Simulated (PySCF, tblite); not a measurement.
# C2H11ClGeSi2: geometry, infrared bands and NMR shifts

Wanted: the infrared bands and NMR shifts of C2H11ClGeSi2 (`C[Si](C)([GeH3])[SiH2]Cl`), by calculation.

The runs use tblite 0.8.0 and PySCF 2.14.0, with density-fitted response routines of our own; the level of theory stands in each step. All values are computed, except where a source is named. Atoms count from 0, in the outputs and in this text.

## Step 1: The starting structure

17 atoms, charge 0, multiplicity 1; geometry from: force field or distance geometry start.

Bonds of the start (Å): C0–Si1 1.86, Si1–C2 1.86, Si1–Ge3 2.33, Si1–Si4 2.22, Si4–Cl5 2.10, C0–H6 1.10, C0–H7 1.11, C0–H8 1.12, C2–H9 1.10, C2–H10 1.12, C2–H11 1.11, Ge3–H12 1.56, Ge3–H13 1.54, Ge3–H14 1.55, Si4–H15 1.46, Si4–H16 1.47.

## Step 2: Geometry optimisation with GFN2-xTB

What the job is given:

```
{"job": {"kind": "relax", "xc": "GFN2-xTB", "basis": "xTB"}, "charge": 0, "multiplicity": 1}
C     -0.534600     0.885100     1.647000
Si     0.004100     0.169400     0.019200
C      0.623900     1.480900    -1.139900
Ge     1.755200    -1.342900     0.294200
Si    -1.696500    -1.009200    -0.786200
Cl    -3.391000     0.230400    -0.852900
H     -0.195500     1.918700     1.814400
H     -0.218300     0.204300     2.467700
H     -1.655000     0.918600     1.609200
H      0.282300     1.332400    -2.176400
H      0.251200     2.460500    -0.735500
H      1.728600     1.412800    -1.119000
H      1.332700    -2.565100     1.158100
H      2.979400    -0.623700     0.898800
H      2.059400    -1.840700    -1.142200
H     -1.330300    -1.509200    -2.105200
H     -2.002800    -2.110300     0.138900
```

Started as:

```
$ OMP_NUM_THREADS=1 python probes_run.py task.json out
```

One launch serves the whole session: the jobs run in the order shown.

The program printed:

```text
step      E/eV     max force
  0    -539.40630    1.667
  1    -539.57102    0.922
  2    -539.68647    0.609
  3    -539.74053    0.560
  4    -539.82676    0.821
  5    -539.86997    0.508
  6    -539.91884    0.568
  7    -539.95443    0.575
  8    -539.98648    0.515
  9    -540.00368    0.363
 10    -540.01302    0.242
 11    -540.01782    0.224
 12    -540.02203    0.220
 13    -540.02645    0.180
 14    -540.02954    0.128
 15    -540.03124    0.111
 16    -540.03246    0.102
 17    -540.03375    0.127
 18    -540.03524    0.115
 19    -540.03695    0.128
 20    -540.03876    0.148
 21    -540.04050    0.127
 22    -540.04208    0.097
 23    -540.04359    0.102
 24    -540.04524    0.106
 25    -540.04704    0.109
 26    -540.04871    0.104
 27    -540.05012    0.092
 28    -540.05154    0.096
 29    -540.05333    0.115
 30    -540.05530    0.132
 31    -540.05685    0.094
 32    -540.05788    0.071
 33    -540.05883    0.101
 34    -540.06028    0.125
 35    -540.06247    0.154
 36    -540.06517    0.169
 37    -540.06777    0.182
 38    -540.06980    0.156
 39    -540.07120    0.091
 40    -540.07214    0.074
 41    -540.07275    0.070
 42    -540.07330    0.089
 43    -540.07399    0.095
 44    -540.07489    0.123
 45    -540.07596    0.107
 46    -540.07705    0.073
 47    -540.07809    0.107
 48    -540.07997    0.153
 49    -540.08280    0.173
 50    -540.08623    0.137
 51    -540.08832    0.102
 52    -540.08742    0.203
 53    -540.09036    0.090
 54    -540.09117    0.068
 55    -540.09381    0.077
 56    -540.09504    0.089
 57    -540.09625    0.083
 58    -540.09700    0.066
 59    -540.09756    0.054
 60    -540.09808    0.045
 61    -540.09851    0.039
 62    -540.09875    0.038
 63    -540.09908    0.041
 64    -540.09970    0.068
 65    -540.10059    0.080
 66    -540.10162    0.064
 67    -540.10244    0.056
 68    -540.10293    0.047
 69    -540.10331    0.049
 70    -540.10370    0.059
 71    -540.10413    0.057
 72    -540.10468    0.051
 73    -540.10562    0.077
 74    -540.10611    0.066
 75    -540.10699    0.065
 76    -540.10768    0.065
 77    -540.10838    0.059
 78    -540.10893    0.050
 79    -540.10940    0.052
 80    -540.10989    0.058
 81    -540.11068    0.091
 82    -540.11189    0.131
 83    -540.11219    0.176
 84    -540.11326    0.078
 85    -540.11383    0.034
 86    -540.11397    0.018
 87    -540.11405    0.014
 88    -540.11409    0.015
 89    -540.11417    0.021
 90    -540.11424    0.022
 91    -540.11434    0.021
 92    -540.11443    0.019
 93    -540.11448    0.012
 94    -540.11451    0.012
 95    -540.11454    0.011
 96    -540.11458    0.015
 97    -540.11463    0.017
 98    -540.11468    0.017
 99    -540.11470    0.014
100    -540.11472    0.011
101    -540.11473    0.010
```

Relaxation path: (not every step is listed)

```tsv
step	energy from step 0 (eV)	largest force (eV/Å)
0	0.0000	1.6673
1	-0.1647	0.9223
2	-0.2802	0.6090
3	-0.3342	0.5600
4	-0.4205	0.8210
5	-0.4637	0.5081
6	-0.5125	0.5681
7	-0.5481	0.5747
8	-0.5802	0.5151
16	-0.6262	0.1015
24	-0.6389	0.1057
32	-0.6516	0.0715
40	-0.6658	0.0739
48	-0.6737	0.1529
56	-0.6887	0.0885
64	-0.6934	0.0681
72	-0.6984	0.0514
80	-0.7036	0.0578
88	-0.7078	0.0153
96	-0.7083	0.0153
97	-0.7083	0.0170
98	-0.7084	0.0167
99	-0.7084	0.0142
100	-0.7084	0.0108
101	-0.7084	0.0099
```

Distances of close pairs at the start and the end, largest changes first:

```tsv
bond	before (Å)	after (Å)	change (Å)
Si1–Si4	2.220	2.336	+0.116
Si4–Cl5	2.101	2.030	-0.071
Si1–C2	1.857	1.911	+0.055
Ge3–H12	1.555	1.501	-0.054
C0–Si1	1.858	1.911	+0.053
Ge3–H14	1.550	1.502	-0.049
Ge3–H13	1.543	1.503	-0.040
C2–H10	1.123	1.087	-0.037
```

The next job starts from the end point, and lists it.

## Step 3: Harmonic vibrations with GFN2-xTB

What the job is given:

```
{"job": {"kind": "ir", "xc": "GFN2-xTB", "basis": "xTB"}, "charge": 0, "multiplicity": 1}
C     -0.430628     0.868586     1.712182
Si    -0.022629     0.103426     0.009080
C      0.513011     1.515562    -1.162266
Ge     1.846833    -1.317028     0.303856
Si    -1.871847    -1.040469    -0.845138
Cl    -3.446213     0.238980    -0.910772
H      0.417697     1.417240     2.114692
H     -0.692267     0.095540     2.430657
H     -1.270292     1.555083     1.648372
H      0.787839     1.126249    -2.139414
H     -0.285304     2.238017    -1.308344
H      1.375051     2.049300    -0.768933
H      1.632949    -2.513660     1.185187
H      3.059682    -0.677762     0.919703
H      2.406529    -1.931060    -0.946844
H     -1.707466    -1.537368    -2.213729
H     -2.319942    -2.178605    -0.038198
```

The program printed:

```text
mode    cm-1     km/mol
  1     -24.3      0.00
  2      16.5      1.54
  3      57.6      3.13
  4      96.7      1.00
  5     107.9      0.44
  6     118.3      1.74
  7     121.1      3.26
  8     128.3      0.47
  9     151.5     11.35
 10     170.9     12.82
 11     317.1      6.69
 12     340.0     13.89
 13     344.4     25.23
 14     378.1     22.70
 15     424.7     86.38
 16     499.0     12.51
 17     568.0      9.98
 18     667.8    625.88
 19     682.8     34.57
 20     731.7     14.72
 21     780.0      2.67
 22     785.9    476.89
 23     791.5     38.35
 24     809.0    633.42
 25     824.4     50.65
 26     839.3     64.81
 27     895.6    140.35
 28     896.6    125.91
 29    1360.5     17.31
 30    1364.0      7.33
 31    1473.6      0.51
 32    1475.8      0.03
 33    1477.8      3.55
 34    1480.8      0.55
 35    1917.2    297.60
 36    2007.4    525.14
 37    2016.2    485.34
 38    2201.8    343.35
 39    2226.1    134.36
 40    3017.3      4.74
 41    3021.9     39.26
 42    3023.4     17.18
 43    3026.4     10.45
 44    3031.6      1.22
 45    3035.4     42.18
```

Which atoms move in the most intense modes:

```tsv
cm⁻¹	km/mol	atoms
668	625.9	H15 44 %, H16 44 %
786	476.9	H16 22 %, H15 21 %, H12 11 %, H14 11 %
809	633.4	H16 20 %, H15 20 %
896	140.3	H14 50 %, H12 31 %, H13 18 %
1917	297.6	H13 40 %, H14 30 %, H12 30 %
2007	525.1	H13 59 %, H12 20 %, H14 20 %
2016	485.3	H12 49 %, H14 49 %
2202	343.4	H16 50 %, H15 46 %
```

## Step 4: Shielding tensors: PBE0/pcSseg-1

Same as in step 3 but for these lines:

```diff
@@ -1,2 +1,2 @@
-{"job": {"kind": "ir", "xc": "GFN2-xTB", "basis": "xTB"}, "charge": 0, "multiplicity": 1}
+{"job": {"kind": "nmr", "xc": "PBE0", "basis": "pcSseg-1"}, "charge": 0, "multiplicity": 1}
 C     -0.430628     0.868586     1.712182
```

Method: GIAO PBE0/pcSseg-1 NMR shielding, non-relativistic, gas phase.

The program printed:

```text
coarse grid: 64112 points
cycle   1  E = -3197.9687742264  dE = -4.925e-01  |g| = 9.276e-01  |ddm| = 3.714e+00
cycle   2  E = -3197.9322523160  dE =  3.652e-02  |g| = 9.451e-01  |ddm| = 1.147e+00
cycle   3  E = -3198.0533798771  dE = -1.211e-01  |g| = 8.954e-02  |ddm| = 7.662e-01
cycle   4  E = -3198.0552481100  dE = -1.868e-03  |g| = 2.154e-02  |ddm| = 1.371e-01
cycle   5  E = -3198.0553861438  dE = -1.380e-04  |g| = 4.377e-03  |ddm| = 3.243e-02
cycle   6  E = -3198.0553893802  dE = -3.236e-06  |g| = 1.212e-03  |ddm| = 5.015e-03
final grid: 130144 points
cycle   7  E = -3198.0553414895  dE = -1.140e-07  |g| = 1.395e-03  |ddm| = 3.642e-03
cycle   8  E = -3198.0553414341  dE =  5.545e-08  |g| = 1.731e-03  |ddm| = 2.733e-03
cycle   9  E = -3198.0553418245  dE = -3.904e-07  |g| = 1.024e-04  |ddm| = 1.271e-03
cycle  10  E = -3198.0553418274  dE = -2.957e-09  |g| = 6.038e-06  |ddm| = 1.575e-04
cycle  11  E = -3198.0553418274  dE = -9.095e-12  |g| = 2.936e-06  |ddm| = 1.210e-05
converged SCF energy = -3198.0553418274

GIAO shielding tensors (ppm)
atom      isotropic    diamagn.    paramagn.     s11        s22        s33       span
  0 C      190.025     253.341     -63.316    184.338    189.435    196.303     11.966
  1 Si     390.834     880.549    -489.715    368.576    384.135    419.791     51.215
  2 C      189.879     253.272     -63.393    183.610    189.601    196.427     12.817
  3 Ge    1704.307    2757.504   -1053.196   1671.515   1681.135   1760.272     88.757
  4 Si     377.813     877.979    -500.166    319.903    369.346    444.190    124.288
  5 Cl    1070.569    1148.160     -77.591   1001.656   1091.509   1118.543    116.887
  6 H       31.283      31.033       0.249     26.446     29.017     38.384     11.938
  7 H       31.451      31.042       0.409     27.021     28.460     38.873     11.851
  8 H       30.973      30.837       0.137     25.635     29.131     38.154     12.519
  9 H       31.455      30.999       0.456     26.964     28.460     38.942     11.978
 10 H       31.003      30.784       0.219     25.738     29.036     38.235     12.497
 11 H       31.277      31.015       0.262     26.414     29.078     38.339     11.925
 12 H       28.762      29.984      -1.222     21.959     23.301     41.026     19.067
 13 H       28.648      30.051      -1.403     22.055     23.154     40.736     18.680
 14 H       28.775      29.988      -1.213     21.997     23.285     41.043     19.047
 15 H       26.416      28.391      -1.976     21.833     25.893     31.521      9.688
 16 H       26.414      28.407      -1.993     21.714     25.984     31.542      9.828
```

It took 85 s on 1 thread of Arm Neoverse N1, shared host; peak memory 1 GiB.

Shifts follow as δ = σ(reference) − σ, with reference shieldings (ppm) from runs at the same level and on the same kind of geometry: 1H TMS 31.72, 13C TMS 186.9, 29Si TMS 349.2, 73Ge GeMe4 1331, 35Cl HCl 950. The references are single molecules in the gas phase. Atoms listed in one row are averaged.

```tsv
atoms	environment	σ (ppm)	δ (ppm)
C0, C2	methyl carbon bonded to Si	190.0	-3.0
H15, H16	hydrogen on a silicon bonded to Cl, Si	26.41	5.30
H12, H13, H14	hydrogen on a germanium bonded to Si	28.73	2.99
H6, H7, H8, H9, H10, H11	hydrogen on a methyl carbon bonded to Si	31.24	0.48
Si4	silicon bonded to Cl, Si, 2 H	377.8	-28.7
Si1	silicon bonded to 2 C, Ge, Si	390.8	-41.7
Ge3	germanium bonded to Si, 3 H	1704	-373
Cl5	chlorine bonded to Si	1071	-121
```

Charges from the same density, by scheme (e):

```tsv
atoms	Mulliken	IAO	Hirshfeld	ESP fit
C0, C2	-0.59	-0.69	-0.21	-0.61
Si1	0.34	0.52	0.24	0.49
Ge3	-0.12	0.15	0.18	0.01
Si4	0.49	0.51	0.25	0.15
Cl5	-0.32	-0.32	-0.13	-0.17
```

Mayer bond orders: C0–Si1 0.96, Si1–C2 0.96, Si1–Ge3 0.89, Si1–Si4 0.89, Si4–Cl5 0.94.

Orbitals, density, ELF and potential are computed afterwards from the orbital file.

Frontier orbitals at PBE0/pcSseg-1, with the share of their density that lies nearest to each atom:

```tsv
orbital	energy (eV)	lies on
HOMO	-7.89	Si1 25 %; Cl5 19 %; Si4 16 %
LUMO	-0.77	Si4 22 %; Si1 14 %; Cl5 13 %
```

ELF in a plane through or near 5 of the atoms.

Ten even steps from ' ' (0.00) to '@' (1.00):
```
                                                        
                                                        
                                                        
                                                        
                                                        
                                                        
                                                        
          --++--        ..----::..    ..==++==::        
        ##@@@@@@**::..--::    ..::    ==%%%%%%**::      
      ..@@@@@@@@%%==++**..####..==::..**%%**%%%%==..    
      ::@@@@@@@@--..::@@======::@@**==##++%%==%%**::    
        ##@@@@**--**==##@@====@@@@....####::--%%**--    
          ::--::--**++--**==**%%--####..####%%%%++::    
            ..::::::::--..  ..::..::....::..--==::      
              ..------..      ..::--==--..              
                ......          ..--::::                
                                                        
                                                        
                                                        
                                                        
```
The map spans 12.3 Å across and 9.9 Å up, centred on the molecule. Atoms in the plane (x, y in Å): Si1 (0.0, 0.1), Ge3 (-2.0, -1.0), Si4 (1.8, -1.4), Cl5 (3.6, -0.3), H13 (-3.3, -0.1).

On the surface of density 0.002 e/bohr³ the electrostatic potential runs from -0.53 V near Cl5 to 1.19 V near H15.

## Step 5: What came out

| quantity | value |
| --- | --- |
| strongest single infrared mode (GFN2-xTB) | 809 cm⁻¹, 633 km/mol |
| zero-point energy (GFN2-xTB) | 71.1 kcal/mol |
| 13C shifts against TMS (PBE0/pcSseg-1, means over atoms taken as alike) | -3.0 ppm |
| 1H shifts against TMS (PBE0/pcSseg-1, means over atoms taken as alike) | 5.30, 2.99, 0.48 ppm |
| 29Si shifts against TMS (PBE0/pcSseg-1) | -28.7, -41.7 ppm |
| 73Ge shifts against GeMe4 (PBE0/pcSseg-1) | -373 ppm |
| 35Cl shifts against HCl (PBE0/pcSseg-1) | -121 ppm |
| surface potential, least and greatest | -0.53 V and 1.19 V |

**Reading.** The optimisation took 101 steps and gained 0.708 eV; among the close pairs (by a distance rule), Si1–Si4 changed most, from 2.220 to 2.336 Å. The lowest mode is imaginary (24i cm⁻¹), so the xTB geometry is not a minimum. The strongest single mode, at 809 cm⁻¹, is spread over many atoms; the largest shares are those of H16, H15. Unscaled tight-binding wavenumbers are off by several per cent, some by more. Its intensities can rank the bands wrongly. At PBE0/pcSseg-1: The largest span, 124 ppm, is at Si4, where the paramagnetic term is -500 ppm. By nearest atom (PBE0/pcSseg-1), the HOMO sits on Si1 25 %; Cl5 19 % and the LUMO on Si4 22 %; Si1 14 %. Spin-orbit coupling is left out, which matters for shieldings and couplings at and beside the heavy atoms.
